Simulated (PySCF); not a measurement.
# CBr2F2: NMR shieldings, spin-spin couplings, relativistic core levels

Aim: compute the NMR shieldings, spin-spin couplings, relativistic core levels of CBr2F2 (`FC(F)(Br)Br`).

Programs: PySCF 2.14.0, with routines of our own; each step states its level. All values are computed. Atoms count from 0.

## (1) The system as given

5 atoms, charge 0, multiplicity 1; geometry from: GFN2-xTB.

## (2) Optimising the geometry at PBE0-D3(BJ)/def2-SVP

Job settings and geometry (Å):

```
{"job": {"xc": "PBE0", "basis": "def2-SVP", "d3": "d3bj", "grid": 1, "maxiter": 30, "shake": 0.01, "kind": "geom"}, "charge": 0, "multiplicity": 1}
F      0.020330    -0.956990    -1.046400
C     -0.006550    -0.133330    -0.002400
F     -0.053510    -0.876850     1.082120
Br     1.661210     0.938920    -0.005290
Br    -1.587910     0.994280    -0.065920
```

On the command line:

```sh
$ OMP_NUM_THREADS=1 python heavy_run.py task.json out
```

This one command runs all jobs of the session in turn.

Standard output:

```text
step   0  E = -5384.45603550  max force = 0.012783
step   1  E = -5384.45509336  max force = 0.025308
step   2  E = -5384.45664365  max force = 0.008306
step   3  E = -5384.45700003  max force = 0.002337
step   4  E = -5384.45700694  max force = 0.000768
step   5  E = -5384.45700804  max force = 0.000100
optimisation converged
```

It took 53 s on 1 thread of Arm Neoverse N1, shared host; peak memory 0.43 GiB.

Along the way: (the energy doesn't fall at every step)

| step | energy from step 0 (eV) | largest force component (eV/Å) |
| --- | --- | --- |
| 0 | 0.0000 | 0.6573 |
| 1 | 0.0256 | 1.3014 |
| 2 | -0.0165 | 0.4271 |
| 3 | -0.0262 | 0.1202 |
| 4 | -0.0264 | 0.0395 |
| 5 | -0.0265 | 0.0051 |

Distances of close pairs at the start and the end, largest changes first:

| bond | before (Å) | after (Å) | change (Å) |
| --- | --- | --- | --- |
| C1–Br3 | 1.983 | 1.936 | -0.047 |
| F0–C1 | 1.330 | 1.320 | -0.010 |
| C1–Br4 | 1.943 | 1.935 | -0.008 |
| C1–F2 | 1.316 | 1.320 | +0.004 |

The final coordinates are the input of the step that follows.

| at the end point | value |
| --- | --- |
| point group (found at 0.08 Å tolerance) | C2v |
| rotational constants (GHz, main isotopes) | 3.242, 1.131, 0.980 |
| dipole moment (D) | 0.40 |

## (3) NMR shieldings: PBE/pcJ-1 Br:dyall-v2z, spin–orbit

Job settings and geometry (Å):

```
{"job": {"kind": "hnmr", "xc": "PBE", "basis": {"default": "pcJ-1", "Br": "dyall-v2z"}, "rel": "so"}, "charge": 0, "multiplicity": 1}
F     -1.329777     0.203331    -0.359855
C     -0.097139    -0.003056     0.065516
F     -0.126288    -0.148667     1.377210
Br     0.593838    -1.621684    -0.740252
Br     0.996859     1.529610    -0.380830
```

Level: PBE/pcJ-1 Br:dyall-v2z GIAO NMR shielding, X2C with spin-orbit coupling, screened-nuclear two-electron part, Gaussian nuclei, gas phase.

Standard output:

```text
spin-free SCF
coarse grid: 30448 points
cycle   1  E = -5449.5562805666  dE =  5.532e-01  |g| = 8.778e-01  |ddm| = 2.205e+00
cycle   2  E = -5449.0590318595  dE =  4.972e-01  |g| = 1.889e+00  |ddm| = 1.382e+00
cycle   3  E = -5449.6687480181  dE = -6.097e-01  |g| = 1.527e-01  |ddm| = 1.054e+00
cycle   4  E = -5449.6685055479  dE =  2.425e-04  |g| = 1.458e-01  |ddm| = 2.290e-01
cycle   5  E = -5449.6724634773  dE = -3.958e-03  |g| = 3.235e-02  |ddm| = 1.502e-01
cycle   6  E = -5449.6726804793  dE = -2.170e-04  |g| = 2.174e-03  |ddm| = 3.025e-02
cycle   7  E = -5449.6726814050  dE = -9.257e-07  |g| = 7.360e-04  |ddm| = 2.824e-03
final grid: 60568 points
cycle   8  E = -5449.6731581441  dE = -1.377e-07  |g| = 1.671e-03  |ddm| = 1.783e-03
cycle   9  E = -5449.6731575829  dE =  5.612e-07  |g| = 1.778e-03  |ddm| = 2.514e-03
cycle  10  E = -5449.6731581094  dE = -5.264e-07  |g| = 1.042e-03  |ddm| = 2.366e-03
cycle  11  E = -5449.6731583547  dE = -2.453e-07  |g| = 2.571e-04  |ddm| = 9.219e-04
cycle  12  E = -5449.6731583655  dE = -1.074e-08  |g| = 2.803e-05  |ddm| = 2.121e-04
cycle  13  E = -5449.6731583655  dE = -6.912e-11  |g| = 5.761e-06  |ddm| = 1.737e-05
converged SCF energy = -5449.6731583655
two-component SCF
cycle   1  E = -5449.5393313554  dE = -5.450e+03  |FDS-SDF| = 3.106e+01
cycle   2  E = -5449.8298138191  dE = -2.905e-01  |FDS-SDF| = 1.132e-02
cycle   3  E = -5449.8298118463  dE =  1.973e-06  |FDS-SDF| = 4.909e-03
cycle   4  E = -5449.8298090361  dE =  2.810e-06  |FDS-SDF| = 5.063e-03
cycle   5  E = -5449.8298147016  dE = -5.665e-06  |FDS-SDF| = 1.483e-03
cycle   6  E = -5449.8298149914  dE = -2.897e-07  |FDS-SDF| = 5.931e-05
cycle   7  E = -5449.8298149915  dE = -1.155e-10  |FDS-SDF| = 4.437e-05
converged, E = -5449.8298149915

Field gradients (au) and densities at the nuclei (bohr^-3)
atom        Vxx        Vyy        Vzz        centre      nuclear mean
  0 F     -1.4028    -1.4454     2.8481        450.431        450.412
  1 C     -0.0351    -0.1106     0.1457        126.193        126.191
  2 F     -1.4029    -1.4450     2.8479        450.431        450.411
  3 Br    -4.2750    -4.3368     8.6118      40852.748      40792.814
  4 Br    -4.2744    -4.3356     8.6099      40852.747      40792.813
without picture change
  3 Br                           8.9002                     66307.825
  4 Br                           8.8983                     66307.823

Core orbital energies (eV)
atom   shell        mean    spread
  3 Br 1s       -13301.553   0.000
  3 Br 2s        -1730.803   0.000
  3 Br 3s         -237.478   0.000
  3 Br 4s          -20.674   0.000
  3 Br 2p1/2     -1558.257   0.000
  3 Br 2p3/2     -1511.244   0.090
  3 Br 3p1/2      -177.581   0.000
  3 Br 3p3/2      -170.771   0.282
  3 Br 3d3/2       -66.973   0.285
  3 Br 3d5/2       -65.910   0.388
  4 Br 1s       -13301.553   0.000
  4 Br 2s        -1730.803   0.000
  4 Br 3s         -237.478   0.000
  4 Br 4s          -20.676   0.000
  4 Br 2p1/2     -1558.257   0.000
  4 Br 2p3/2     -1511.244   0.090
  4 Br 3p1/2      -177.581   0.000
  4 Br 3p3/2      -170.772   0.282
  4 Br 3d3/2       -66.973   0.285
  4 Br 3d5/2       -65.910   0.388

Shielding tensors (ppm)
atom      isotropic    diamagn.    paramagn.     s11        s22        s33       span
  0 F       145.88      469.15     -323.27     107.31     130.41     199.92      92.61
  1 C        84.99      235.83     -150.84      52.60      79.24     123.13      70.52
  2 F       145.84      469.16     -323.32     107.34     130.44     199.75      92.40
  3 Br     1603.58     2985.37    -1381.79     748.73     990.98    3071.04    2322.30
  4 Br     1604.31     2985.38    -1381.07     749.93     992.13    3070.88    2320.95
```

Wall time 75 s (1 thread of Arm Neoverse N1, shared host); peak memory 1 GiB.

From this job:

| quantity | value |
| --- | --- |
| energy from spin-orbit coupling | -0.1567 Eh |

## (4) Spin-spin couplings: PBE/pcJ-1 Br:dyall-v2z, spin–orbit

Job settings and geometry (Å):

```
{"job": {"kind": "hj", "xc": "PBE", "basis": {"default": "pcJ-1", "Br": "dyall-v2z"}, "rel": "so", "atoms": [3]}, "charge": 0, "multiplicity": 1}
F     -1.329777     0.203331    -0.359855
C     -0.097139    -0.003056     0.065516
F     -0.126288    -0.148667     1.377210
Br     0.593838    -1.621684    -0.740252
Br     0.996859     1.529610    -0.380830
```

With the program's defaults for keys left out, this is: PBE/pcJ-1 Br:dyall-v2z indirect spin-spin coupling, X2C with spin-orbit coupling, screened-nuclear two-electron part, Gaussian nuclei, gas phase.

Standard output:

```text
spin-free SCF
coarse grid: 30448 points
cycle   1  E = -5449.5562805666  dE =  5.532e-01  |g| = 8.778e-01  |ddm| = 2.205e+00
cycle   2  E = -5449.0590318595  dE =  4.972e-01  |g| = 1.889e+00  |ddm| = 1.382e+00
cycle   3  E = -5449.6687480181  dE = -6.097e-01  |g| = 1.527e-01  |ddm| = 1.054e+00
cycle   4  E = -5449.6685055479  dE =  2.425e-04  |g| = 1.458e-01  |ddm| = 2.290e-01
cycle   5  E = -5449.6724634773  dE = -3.958e-03  |g| = 3.235e-02  |ddm| = 1.502e-01
cycle   6  E = -5449.6726804793  dE = -2.170e-04  |g| = 2.174e-03  |ddm| = 3.025e-02
cycle   7  E = -5449.6726814050  dE = -9.257e-07  |g| = 7.360e-04  |ddm| = 2.824e-03
final grid: 60568 points
cycle   8  E = -5449.6731581441  dE = -1.377e-07  |g| = 1.671e-03  |ddm| = 1.783e-03
cycle   9  E = -5449.6731575829  dE =  5.612e-07  |g| = 1.778e-03  |ddm| = 2.514e-03
cycle  10  E = -5449.6731581094  dE = -5.264e-07  |g| = 1.042e-03  |ddm| = 2.366e-03
cycle  11  E = -5449.6731583547  dE = -2.453e-07  |g| = 2.571e-04  |ddm| = 9.219e-04
cycle  12  E = -5449.6731583655  dE = -1.074e-08  |g| = 2.803e-05  |ddm| = 2.121e-04
cycle  13  E = -5449.6731583655  dE = -6.912e-11  |g| = 5.761e-06  |ddm| = 1.737e-05
converged SCF energy = -5449.6731583655
two-component SCF
cycle   1  E = -5449.5393313554  dE = -5.450e+03  |FDS-SDF| = 3.106e+01
cycle   2  E = -5449.8298138191  dE = -2.905e-01  |FDS-SDF| = 1.132e-02
cycle   3  E = -5449.8298118463  dE =  1.973e-06  |FDS-SDF| = 4.909e-03
cycle   4  E = -5449.8298090361  dE =  2.810e-06  |FDS-SDF| = 5.063e-03
cycle   5  E = -5449.8298147016  dE = -5.665e-06  |FDS-SDF| = 1.483e-03
cycle   6  E = -5449.8298149914  dE = -2.897e-07  |FDS-SDF| = 5.931e-05
cycle   7  E = -5449.8298149915  dE = -1.155e-10  |FDS-SDF| = 4.437e-05
converged, E = -5449.8298149915

Indirect spin-spin couplings
  i        j     bonds      J/Hz   K/1e19 T2/J   anisotropy/Hz
  3  79Br   0  19F    2      -73.46      -25.84       405.9
  3  79Br   1  13C    1     -228.96     -301.46       200.5
  3  79Br   2  19F    2      -73.45      -25.84       406.4
  3  79Br   4  79Br   2     -145.82     -192.06       486.9
```

It took 60 s on 1 thread of Arm Neoverse N1, shared host; peak memory 0.89 GiB.

From this job:

| quantity | value |
| --- | --- |
| energy from spin-orbit coupling | -0.1567 Eh |

## (5) Relativistic core levels: PBE/pcJ-1 Br:dyall-v2z, spin–orbit

Job settings and geometry (Å):

```
{"job": {"kind": "hxps", "xc": "PBE", "basis": {"default": "pcJ-1", "Br": "dyall-v2z"}, "rel": "so", "holes": [[3, "3d"]]}, "charge": 0, "multiplicity": 1}
F     -1.329777     0.203331    -0.359855
C     -0.097139    -0.003056     0.065516
F     -0.126288    -0.148667     1.377210
Br     0.593838    -1.621684    -0.740252
Br     0.996859     1.529610    -0.380830
```

Method: PBE/pcJ-1 Br:dyall-v2z core ionisation, delta-SCF with one localised hole, X2C with spin-orbit coupling, screened-nuclear two-electron part, Gaussian nuclei, gas phase.

Standard output:

```text
spin-free SCF
coarse grid: 30448 points
cycle   1  E = -5449.5562805666  dE =  5.532e-01  |g| = 8.778e-01  |ddm| = 2.205e+00
cycle   2  E = -5449.0590318595  dE =  4.972e-01  |g| = 1.889e+00  |ddm| = 1.382e+00
cycle   3  E = -5449.6687480181  dE = -6.097e-01  |g| = 1.527e-01  |ddm| = 1.054e+00
cycle   4  E = -5449.6685055479  dE =  2.425e-04  |g| = 1.458e-01  |ddm| = 2.290e-01
cycle   5  E = -5449.6724634773  dE = -3.958e-03  |g| = 3.235e-02  |ddm| = 1.502e-01
cycle   6  E = -5449.6726804793  dE = -2.170e-04  |g| = 2.174e-03  |ddm| = 3.025e-02
cycle   7  E = -5449.6726814050  dE = -9.257e-07  |g| = 7.360e-04  |ddm| = 2.824e-03
final grid: 60568 points
cycle   8  E = -5449.6731581441  dE = -1.377e-07  |g| = 1.671e-03  |ddm| = 1.783e-03
cycle   9  E = -5449.6731575829  dE =  5.612e-07  |g| = 1.778e-03  |ddm| = 2.514e-03
cycle  10  E = -5449.6731581094  dE = -5.264e-07  |g| = 1.042e-03  |ddm| = 2.366e-03
cycle  11  E = -5449.6731583547  dE = -2.453e-07  |g| = 2.571e-04  |ddm| = 9.219e-04
cycle  12  E = -5449.6731583655  dE = -1.074e-08  |g| = 2.803e-05  |ddm| = 2.121e-04
cycle  13  E = -5449.6731583655  dE = -6.912e-11  |g| = 5.761e-06  |ddm| = 1.737e-05
converged SCF energy = -5449.6731583655
two-component SCF
cycle   1  E = -5449.5393313554  dE = -5.450e+03  |FDS-SDF| = 3.106e+01
cycle   2  E = -5449.8298138191  dE = -2.905e-01  |FDS-SDF| = 1.132e-02
cycle   3  E = -5449.8298118463  dE =  1.973e-06  |FDS-SDF| = 4.909e-03
cycle   4  E = -5449.8298090361  dE =  2.810e-06  |FDS-SDF| = 5.063e-03
cycle   5  E = -5449.8298147016  dE = -5.665e-06  |FDS-SDF| = 1.483e-03
cycle   6  E = -5449.8298149914  dE = -2.897e-07  |FDS-SDF| = 5.931e-05
cycle   7  E = -5449.8298149915  dE = -1.155e-10  |FDS-SDF| = 4.437e-05
converged, E = -5449.8298149915

Field gradients (au) and densities at the nuclei (bohr^-3)
atom        Vxx        Vyy        Vzz        centre      nuclear mean
  0 F     -1.4028    -1.4454     2.8481        450.431        450.412
  1 C     -0.0351    -0.1106     0.1457        126.193        126.191
  2 F     -1.4029    -1.4450     2.8479        450.431        450.411
  3 Br    -4.2750    -4.3368     8.6118      40852.748      40792.814
  4 Br    -4.2744    -4.3356     8.6099      40852.747      40792.813
without picture change
  3 Br                           8.9002                     66307.825
  4 Br                           8.8983                     66307.823

Core orbital energies (eV)
atom   shell        mean    spread
  3 Br 1s       -13301.553   0.000
  3 Br 2s        -1730.803   0.000
  3 Br 3s         -237.478   0.000
  3 Br 4s          -20.674   0.000
  3 Br 2p1/2     -1558.257   0.000
  3 Br 2p3/2     -1511.244   0.090
  3 Br 3p1/2      -177.581   0.000
  3 Br 3p3/2      -170.771   0.282
  3 Br 3d3/2       -66.973   0.285
  3 Br 3d5/2       -65.910   0.388
  4 Br 1s       -13301.553   0.000
  4 Br 2s        -1730.803   0.000
  4 Br 3s         -237.478   0.000
  4 Br 4s          -20.676   0.000
  4 Br 2p1/2     -1558.257   0.000
  4 Br 2p3/2     -1511.244   0.090
  4 Br 3p1/2      -177.581   0.000
  4 Br 3p3/2      -170.772   0.282
  4 Br 3d3/2       -66.973   0.285
  4 Br 3d5/2       -65.910   0.388

hole in 3d5/2 of atom 3
cycle   1  E = -5446.6474158509  dE = -5.447e+03  |FDS-SDF| = 2.213e+00
cycle   2  E = -5446.0291910066  dE =  6.182e-01  |FDS-SDF| = 3.002e+00
cycle   3  E = -5446.8922829628  dE = -8.631e-01  |FDS-SDF| = 7.597e-01
cycle   4  E = -5446.9976481367  dE = -1.054e-01  |FDS-SDF| = 2.927e-01
cycle   5  E = -5447.0099635665  dE = -1.232e-02  |FDS-SDF| = 1.059e-01
cycle   6  E = -5447.0126973420  dE = -2.734e-03  |FDS-SDF| = 3.724e-02
cycle   7  E = -5447.0129177948  dE = -2.205e-04  |FDS-SDF| = 6.271e-03
cycle   8  E = -5447.0129238179  dE = -6.023e-06  |FDS-SDF| = 4.872e-03
cycle   9  E = -5447.0129280649  dE = -4.247e-06  |FDS-SDF| = 5.603e-04
cycle  10  E = -5447.0129281229  dE = -5.796e-08  |FDS-SDF| = 1.144e-04
converged, E = -5447.0129281229

Core binding energies (eV)
atom   line    delta-SCF   -orbital   splitting
  3 Br 3d5/2      76.641      65.91     1.063
```

It took 55 s on 1 thread of Arm Neoverse N1, shared host; peak memory 0.89 GiB.

Key values:

| quantity | value |
| --- | --- |
| energy from spin-orbit coupling | -0.1567 Eh |

## (6) NMR shieldings: PBE/pcJ-1 Br:dyall-v2z, non-relativistic

Job settings and geometry (Å):

```
{"job": {"kind": "hnmr", "xc": "PBE", "basis": {"default": "pcJ-1", "Br": "dyall-v2z"}, "rel": "nr"}, "charge": 0, "multiplicity": 1}
F     -1.329777     0.203331    -0.359855
C     -0.097139    -0.003056     0.065516
F     -0.126288    -0.148667     1.377210
Br     0.593838    -1.621684    -0.740252
Br     0.996859     1.529610    -0.380830
```

Level: PBE/pcJ-1 Br:dyall-v2z GIAO NMR shielding, non-relativistic, Gaussian nuclei, gas phase.

Standard output:

```text
non-relativistic SCF
coarse grid: 30448 points
cycle   1  E = -5384.9500420044  dE = -4.200e+01  |g| = 3.737e+00  |ddm| = 2.359e+00
cycle   2  E = -5384.5322969093  dE =  4.177e-01  |g| = 2.348e+00  |ddm| = 1.335e+00
cycle   3  E = -5384.6086043452  dE = -7.631e-02  |g| = 1.667e+00  |ddm| = 1.799e+00
cycle   4  E = -5385.0845335460  dE = -4.759e-01  |g| = 5.143e-01  |ddm| = 1.215e+00
cycle   5  E = -5385.1206283923  dE = -3.609e-02  |g| = 1.362e-01  |ddm| = 4.043e-01
cycle   6  E = -5385.1222393870  dE = -1.611e-03  |g| = 7.869e-02  |ddm| = 1.720e-01
cycle   7  E = -5385.1236738040  dE = -1.434e-03  |g| = 7.869e-03  |ddm| = 7.820e-02
cycle   8  E = -5385.1236846839  dE = -1.088e-05  |g| = 1.530e-03  |ddm| = 7.759e-03
cycle   9  E = -5385.1236851696  dE = -4.857e-07  |g| = 2.702e-04  |ddm| = 1.463e-03
final grid: 60568 points
cycle  10  E = -5385.1237587806  dE =  2.825e-08  |g| = 5.371e-04  |ddm| = 9.236e-04
cycle  11  E = -5385.1237585166  dE =  2.640e-07  |g| = 1.202e-03  |ddm| = 1.633e-03
cycle  12  E = -5385.1237588482  dE = -3.316e-07  |g| = 8.347e-05  |ddm| = 1.104e-03
cycle  13  E = -5385.1237588495  dE = -1.344e-09  |g| = 2.998e-05  |ddm| = 8.147e-05
converged SCF energy = -5385.1237588495
check of the scalar solution
cycle   1  E = -5385.1237588496  dE = -5.385e+03  |FDS-SDF| = 2.998e-05
cycle   2  E = -5385.1237588489  dE =  6.203e-10  |FDS-SDF| = 6.265e-05
converged, E = -5385.1237588489

Field gradients (au) and densities at the nuclei (bohr^-3)
atom        Vxx        Vyy        Vzz        centre      nuclear mean
  0 F     -1.4087    -1.4409     2.8496        445.637        445.610
  1 C     -0.0322    -0.1114     0.1436        125.604        125.601
  2 F     -1.4088    -1.4405     2.8494        445.636        445.610
  3 Br    -4.0275    -4.0986     8.1261      29281.573      29257.734
  4 Br    -4.0269    -4.0974     8.1243      29281.572      29257.733

Core orbital energies (eV)
atom   shell        mean    spread
  3 Br 1s       -13087.185   0.000
  3 Br 2s        -1681.131   0.000
  3 Br 3s         -229.291   0.000
  3 Br 4s          -20.063   0.000
  3 Br 2p        -1515.343   0.134
  3 Br 3p         -171.313   0.429
  3 Br 3d          -67.997   0.429
  4 Br 1s       -13087.185   0.000
  4 Br 2s        -1681.131   0.000
  4 Br 3s         -229.292   0.000
  4 Br 4s          -20.064   0.000
  4 Br 2p        -1515.343   0.134
  4 Br 3p         -171.313   0.429
  4 Br 3d          -67.997   0.429

Shielding tensors (ppm)
atom      isotropic    diamagn.    paramagn.     s11        s22        s33       span
  0 F       139.74      472.09     -332.35      98.41     121.09     199.74     101.33
  1 C        20.05      236.31     -216.26      12.81      14.93      32.41      19.60
  2 F       139.71      472.10     -332.39      98.45     121.13     199.56     101.11
  3 Br     1304.30     3121.30    -1816.99     408.12     648.50    2856.29    2448.17
  4 Br     1305.07     3121.31    -1816.24     409.40     649.75    2856.06    2446.66
```

Run time: 20 s. Hardware: 1 thread of Arm Neoverse N1, shared host; peak memory 0.89 GiB.

## (7) Spin-spin couplings: PBE/pcJ-1 Br:dyall-v2z, non-relativistic

Job settings and geometry (Å):

```
{"job": {"kind": "hj", "xc": "PBE", "basis": {"default": "pcJ-1", "Br": "dyall-v2z"}, "rel": "nr", "atoms": [3]}, "charge": 0, "multiplicity": 1}
F     -1.329777     0.203331    -0.359855
C     -0.097139    -0.003056     0.065516
F     -0.126288    -0.148667     1.377210
Br     0.593838    -1.621684    -0.740252
Br     0.996859     1.529610    -0.380830
```

Method: PBE/pcJ-1 Br:dyall-v2z indirect spin-spin coupling, non-relativistic, Gaussian nuclei, gas phase.

Standard output:

```text
non-relativistic SCF
coarse grid: 30448 points
cycle   1  E = -5384.9500420044  dE = -4.200e+01  |g| = 3.737e+00  |ddm| = 2.359e+00
cycle   2  E = -5384.5322969093  dE =  4.177e-01  |g| = 2.348e+00  |ddm| = 1.335e+00
cycle   3  E = -5384.6086043452  dE = -7.631e-02  |g| = 1.667e+00  |ddm| = 1.799e+00
cycle   4  E = -5385.0845335460  dE = -4.759e-01  |g| = 5.143e-01  |ddm| = 1.215e+00
cycle   5  E = -5385.1206283923  dE = -3.609e-02  |g| = 1.362e-01  |ddm| = 4.043e-01
cycle   6  E = -5385.1222393870  dE = -1.611e-03  |g| = 7.869e-02  |ddm| = 1.720e-01
cycle   7  E = -5385.1236738040  dE = -1.434e-03  |g| = 7.869e-03  |ddm| = 7.820e-02
cycle   8  E = -5385.1236846839  dE = -1.088e-05  |g| = 1.530e-03  |ddm| = 7.759e-03
cycle   9  E = -5385.1236851696  dE = -4.857e-07  |g| = 2.702e-04  |ddm| = 1.463e-03
final grid: 60568 points
cycle  10  E = -5385.1237587806  dE =  2.825e-08  |g| = 5.371e-04  |ddm| = 9.236e-04
cycle  11  E = -5385.1237585166  dE =  2.640e-07  |g| = 1.202e-03  |ddm| = 1.633e-03
cycle  12  E = -5385.1237588482  dE = -3.316e-07  |g| = 8.347e-05  |ddm| = 1.104e-03
cycle  13  E = -5385.1237588495  dE = -1.344e-09  |g| = 2.998e-05  |ddm| = 8.147e-05
converged SCF energy = -5385.1237588495
two-component SCF
cycle   1  E = -5385.1237588495  dE = -5.385e+03  |FDS-SDF| = 2.998e-05
cycle   2  E = -5385.1237588489  dE =  6.803e-10  |FDS-SDF| = 6.265e-05
converged, E = -5385.1237588489

Indirect spin-spin couplings
  i        j     bonds      J/Hz   K/1e19 T2/J   anisotropy/Hz
  3  79Br   0  19F    2      -62.26      -21.90       419.8
  3  79Br   1  13C    1     -238.01     -313.37       302.7
  3  79Br   2  19F    2      -62.24      -21.90       420.1
  3  79Br   4  79Br   2     -131.40     -173.08       494.0
```

Wall time 20 s (1 thread of Arm Neoverse N1, shared host); peak memory 0.72 GiB.

[end of part 1 of 2]
